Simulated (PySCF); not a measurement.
# Ways to converge the SCF of Mg²⁺

The same problem is solved with other solver options, one edit a run.

Program: PySCF 2.14.0. Level of theory: each script names its method and basis. These are calculated values, not measurements.

4 further runs of the same task are left out: 4 that didn't finish.

## 1. The atom

Mg²⁺: 1 atom, charge 2, spin multiplicity 1.

## 2. Base script

Input file input.py:

```python
from pyscf import gto, scf, cc

mol = gto.M(
    atom='Mg 0 0 0',
    basis='6-311++g**',
    charge=2,
    spin=0,
    symmetry=True,
    verbose=4,
)
mf = scf.RHF(mol)
mf.kernel()
mycc = cc.CCSD(mf, frozen=1)
mycc.kernel()
e = mycc.eaccsd(nroots=3)[0]
print('roots (eV) =', (e*27.211386).round(3))
mf.dip_moment()
print('orbital energies (hartree):', mf.mo_energy[..., max(0, mol.nelec[1]-3):mol.nelec[0]+3].round(4))
```

On the command line:

```bash
$ OMP_NUM_THREADS=1 python input.py
```

Its log is not repeated here.

In short: E(SCF) = -198.822994 Eh, 6 cycles, E(CCSD) − E(SCF) = -0.11041 Eh, attachment roots -14.760, -10.460, -10.460 eV.

Positive EA roots mean that the added electron is unbound.

## 3. Point-group symmetry off

Variant 1 changes point-group symmetry: on → off.

Edit input.py of step 2 so:

```diff
@@ -7,3 +7,2 @@
     spin=0,
-    symmetry=True,
     verbose=4,
```

On the command line:

```bash
$ OMP_NUM_THREADS=1 python input.py
```

Output:

```text
PySCF version 2.14.0

[INPUT] verbose = 4
[INPUT] num. atoms = 1
[INPUT] num. electrons = 10
[INPUT] charge = 2
[INPUT] spin (= nelec alpha-beta = 2S) = 0
[INPUT] symmetry False subgroup None
[INPUT] Mole.unit = angstrom
[INPUT] Symbol           X                Y                Z      unit          X                Y                Z       unit  Magmom
[INPUT]  1 Mg     0.000000000000   0.000000000000   0.000000000000 AA    0.000000000000   0.000000000000   0.000000000000 Bohr   0.0

nuclear repulsion = 0
number of shells = 14
number of NR pGTOs = 49
number of NR cGTOs = 30
basis = 6-311++g**
ecp = {}

******** <class 'pyscf.scf.hf.RHF'> ********
method = RHF
initial guess = minao
damping factor = 0
level_shift factor = 0
DIIS = <class 'pyscf.scf.diis.CDIIS'>
diis_start_cycle = 1
diis_space = 8
diis_damp = 0
SCF conv_tol = 1e-09
SCF conv_tol_grad = None
SCF max_cycles = 50
direct_scf = True
direct_scf_tol = 1e-13
Set gradient conv threshold to 3.16228e-05
Initial guess from minao.
init E= -199.597125264494
  HOMO = -2.2566554007087  LUMO = -0.248321868029194  gap/eV = 54.64954
cycle= 1 E= -198.821665904488  delta_E= 0.775  |g|= 0.105  |ddm|= 1.52
  HOMO = -3.02523733444249  LUMO = -0.541886650046663  gap/eV = 67.57541
cycle= 2 E= -198.822919577884  delta_E= -0.00125  |g|= 0.0394  |ddm|= 0.0417
  HOMO = -3.00750276332986  LUMO = -0.540667971422877  gap/eV = 67.12599
cycle= 3 E= -198.822992530697  delta_E= -7.3e-05  |g|= 0.00313  |ddm|= 0.00901
  HOMO = -3.00620471026901  LUMO = -0.540414356903142  gap/eV = 67.09757
cycle= 4 E= -198.822993771933  delta_E= -1.24e-06  |g|= 0.000146  |ddm|= 0.0016
  HOMO = -3.00623701481627  LUMO = -0.540411360706457  gap/eV = 67.09853
cycle= 5 E= -198.822993774122  delta_E= -2.19e-09  |g|= 1.11e-05  |ddm|= 6.58e-05
  HOMO = -3.00624160494594  LUMO = -0.540411635676193  gap/eV = 67.09865
cycle= 6 E= -198.822993774132  delta_E= -1.03e-11  |g|= 1.16e-07  |ddm|= 4.66e-06
  HOMO = -3.00624159619067  LUMO = -0.540411634756197  gap/eV = 67.09865
Extra cycle  E= -198.822993774132  delta_E= 8.53e-14  |g|= 1.44e-08  |ddm|= 6.96e-08
converged SCF energy = -198.822993774132

******** <class 'pyscf.cc.ccsd.CCSD'> ********
CC2 = 0
CCSD nocc = 4, nmo = 29
frozen orbitals 1
max_cycle = 50
direct = 0
conv_tol = 1e-07
conv_tol_normt = 1e-05
diis_space = 6
diis_start_cycle = 0
diis_start_energy_diff = 1e+09
Init t2, MP2 energy = -198.932688932178  E_corr(MP2) -0.109695158045305
Init E_corr(CCSD) = -0.109695158045305
cycle = 1  E_corr(CCSD) = -0.109518424408132  dE = 0.000176733637  norm(t1,t2) = 0.00865538
cycle = 2  E_corr(CCSD) = -0.110291210861969  dE = -0.000772786454  norm(t1,t2) = 0.00138301
cycle = 3  E_corr(CCSD) = -0.110396656558571  dE = -0.000105445697  norm(t1,t2) = 0.000379844
cycle = 4  E_corr(CCSD) = -0.110413674981519  dE = -1.70184229e-05  norm(t1,t2) = 3.79321e-05
cycle = 5  E_corr(CCSD) = -0.110413086304741  dE = 5.88676778e-07  norm(t1,t2) = 3.56948e-06
cycle = 6  E_corr(CCSD) = -0.110413011744425  dE = 7.45603163e-08  norm(t1,t2) = 4.62925e-07
CCSD converged
E(CCSD) = -198.9334067858768  E_corr = -0.110413011744425

******** <class 'pyscf.cc.eom_rccsd.EOMEA'> ********
max_space = 20
max_cycle = 50
conv_tol = 1e-07
partition = None
EOM-CCSD root 0 E = -0.5424295280232801  qpwt = 0.999572  conv = True
EOM-CCSD root 1 E = -0.3843983348976453  qpwt = 0.999694  conv = True
EOM-CCSD root 2 E = -0.384398334509639  qpwt = 0.999694  conv = True
roots (eV) = [-14.76 -10.46 -10.46]

WARN: System has nonzero charge 2; the dipole moment is origin-dependent.
Location of origin: [0. 0. 0.]

Dipole moment(X, Y, Z, Debye):  0.00000, -0.00000, -0.00000
orbital energies (hartree): [-3.0062 -3.0062 -3.0062 -0.5404 -0.3837 -0.3837]
```

Run time: 0.95 s. Hardware: 1 thread of Arm Neoverse V1, shared host.

Result: E(SCF) = -198.822994 Eh (no change), 6 cycles, E(CCSD) − E(SCF) = -0.11041 Eh, attachment roots -14.760, -10.460, -10.460 eV.

## 4. DIIS space off

Variant 2 changes DIIS space: default → off.

Edit input.py of step 2 so:

```diff
@@ -11,2 +11,3 @@
 mf = scf.RHF(mol)
+mf.diis = False
 mf.kernel()
```

On the command line:

```bash
$ OMP_NUM_THREADS=1 python input.py
```

Output:

```text
[... 7 set-up lines left out, the same as in an earlier log ...]
[INPUT] symmetry True subgroup None
[... 5 set-up lines left out, the same as in an earlier log ...]
point group symmetry = SO3
symmetry origin: [0. 0. 0.]
symmetry axis x: [1. 0. 0.]
symmetry axis y: [0. 1. 0.]
symmetry axis z: [0. 0. 1.]
num. orbitals of irrep s+0 = 7
num. orbitals of irrep p-1 = 6
num. orbitals of irrep p+0 = 6
num. orbitals of irrep p+1 = 6
num. orbitals of irrep d-2 = 1
num. orbitals of irrep d-1 = 1
num. orbitals of irrep d+0 = 1
num. orbitals of irrep d+1 = 1
num. orbitals of irrep d+2 = 1
[... 6 set-up lines left out, the same as in an earlier log ...]
******** <class 'pyscf.scf.hf_symm.SymAdaptedRHF'> ********
method = SymAdaptedRHF
[... 3 set-up lines left out, the same as in an earlier log ...]
DIIS disabled
[... 5 set-up lines left out, the same as in an earlier log ...]
Freeze 0 electrons in irreps []
    10 free electrons in irreps s+0 p-1 p+0 p+1 d-2 d-1 d+0 d+1 d+2
[... 2 set-up lines left out, the same as in an earlier log ...]
init E= -199.597125264494
HOMO (p+1) = -2.25665540070886  LUMO (s+0) = -0.248321868029194  gap/eV = 54.64954
cycle= 1 E= -198.821665904488  delta_E= 0.775  |g|= 0.105  |ddm|= 1.52
HOMO (p+1) = -3.02523733444266  LUMO (s+0) = -0.541886650046663  gap/eV = 67.57541
cycle= 2 E= -198.822919577884  delta_E= -0.00125  |g|= 0.0394  |ddm|= 0.0417
HOMO (p+1) = -3.002022117769  LUMO (s+0) = -0.540292918312687  gap/eV = 66.98706
cycle= 3 E= -198.822987987678  delta_E= -6.84e-05  |g|= 0.0103  |ddm|= 0.0118
HOMO (p+0) = -3.0076455704289  LUMO (s+0) = -0.540486993255399  gap/eV = 67.13480
cycle= 4 E= -198.822993280494  delta_E= -5.29e-06  |g|= 0.00319  |ddm|= 0.00285
HOMO (p+1) = -3.00584363381528  LUMO (s+0) = -0.540394777251109  gap/eV = 67.08828
cycle= 5 E= -198.822993731139  delta_E= -4.51e-07  |g|= 0.000921  |ddm|= 0.000917
HOMO (p+1) = -3.0063614656904  LUMO (s+0) = -0.540417381307321  gap/eV = 67.10176
cycle= 6 E= -198.82299377037  delta_E= -3.92e-08  |g|= 0.000276  |ddm|= 0.000257
HOMO (p+1) = -3.00620633966885  LUMO (s+0) = -0.540410040153361  gap/eV = 67.09773
cycle= 7 E= -198.822993773803  delta_E= -3.43e-09  |g|= 8.12e-05  |ddm|= 7.82e-05
HOMO (p+1) = -3.00625206552004  LUMO (s+0) = -0.540412122233576  gap/eV = 67.09892
cycle= 8 E= -198.822993774104  delta_E= -3.01e-10  |g|= 2.41e-05  |ddm|= 2.28e-05
HOMO (p+1) = -3.00623850387174  LUMO (s+0) = -0.540411492590593  gap/eV = 67.09857
Extra cycle  E= -198.82299377413  delta_E= -2.63e-11  |g|= 7.13e-06  |ddm|= 6.81e-06
converged SCF energy = -198.82299377413

******** <class 'pyscf.cc.ccsd.CCSD'> ********
CC2 = 0
CCSD nocc = 4, nmo = 29
frozen orbitals 1
max_cycle = 50
direct = 0
conv_tol = 1e-07
conv_tol_normt = 1e-05
diis_space = 6
diis_start_cycle = 0
diis_start_energy_diff = 1e+09
Init t2, MP2 energy = -198.932688924091  E_corr(MP2) -0.109695149960879
Init E_corr(CCSD) = -0.109695149963741
cycle = 1  E_corr(CCSD) = -0.109518422995055  dE = 0.000176726969  norm(t1,t2) = 0.00866
cycle = 2  E_corr(CCSD) = -0.110291210522894  dE = -0.000772787528  norm(t1,t2) = 0.00139634
cycle = 3  E_corr(CCSD) = -0.110396539089701  dE = -0.000105328567  norm(t1,t2) = 0.00038089
cycle = 4  E_corr(CCSD) = -0.110413675517395  dE = -1.71364277e-05  norm(t1,t2) = 3.84556e-05
cycle = 5  E_corr(CCSD) = -0.110413086680065  dE = 5.8883733e-07  norm(t1,t2) = 3.57432e-06
cycle = 6  E_corr(CCSD) = -0.11041301118383  dE = 7.54962354e-08  norm(t1,t2) = 4.62752e-07
CCSD converged
E(CCSD) = -198.9334067853137  E_corr = -0.1104130111838298

******** <class 'pyscf.cc.eom_rccsd.EOMEA'> ********
max_space = 20
max_cycle = 50
conv_tol = 1e-07
partition = None
EOM-CCSD root 0 E = -0.5424295315756271  qpwt = 0.999572  conv = True
EOM-CCSD root 1 E = -0.3843983354268674  qpwt = 0.999694  conv = True
EOM-CCSD root 2 E = -0.3843983353914726  qpwt = 0.999694  conv = True
roots (eV) = [-14.76 -10.46 -10.46]

WARN: System has nonzero charge 2; the dipole moment is origin-dependent.
Location of origin: [0. 0. 0.]

Dipole moment(X, Y, Z, Debye):  0.00000,  0.00000,  0.00000
orbital energies (hartree): [-3.0062 -3.0062 -3.0062 -0.5404 -0.3837 -0.3837]
```

Run time: 0.99 s. Hardware: 1 thread of Arm Neoverse V1, shared host.

Outcome: E(SCF) = -198.822994 Eh (no change), 8 cycles, E(CCSD) − E(SCF) = -0.11041 Eh, attachment roots -14.760, -10.460, -10.460 eV.

## 5. All runs together

```csv
run,E(SCF) (hartree),from base (eV),cycles,gap (eV),after the SCF
base,-198.822994,0,6,67.10,"CCSD correlation -3.004 eV, core frozen, first root -14.76 eV"
point-group symmetry off,-198.822994,0.0000,6,67.10,"CCSD correlation -3.004 eV, core frozen, first root -14.76 eV"
DIIS space off,-198.822994,0.0000,8,67.10,"CCSD correlation -3.004 eV, core frozen, first root -14.76 eV"
```

Wall time on 1 thread of Arm Neoverse V1, shared host, start-up included: base 0.97 s; point-group symmetry off 0.95 s; DIIS space off 0.99 s.

Distance from each run's final energy (log10 hartree) by cycle:

```csv
run,cycle 1,cycle 2,cycle 3,cycle 5,cycle 8,cycle 12
base,-2.9,-4.1,-5.9,< -11,done,done
point-group symmetry off,-2.9,-4.1,-5.9,< -11,done,done
DIIS space off,-2.9,-4.1,-5.2,-7.4,-10.6,done
```

**Reading.** With point-group symmetry off or DIIS space off the SCF ends at the base energy. 
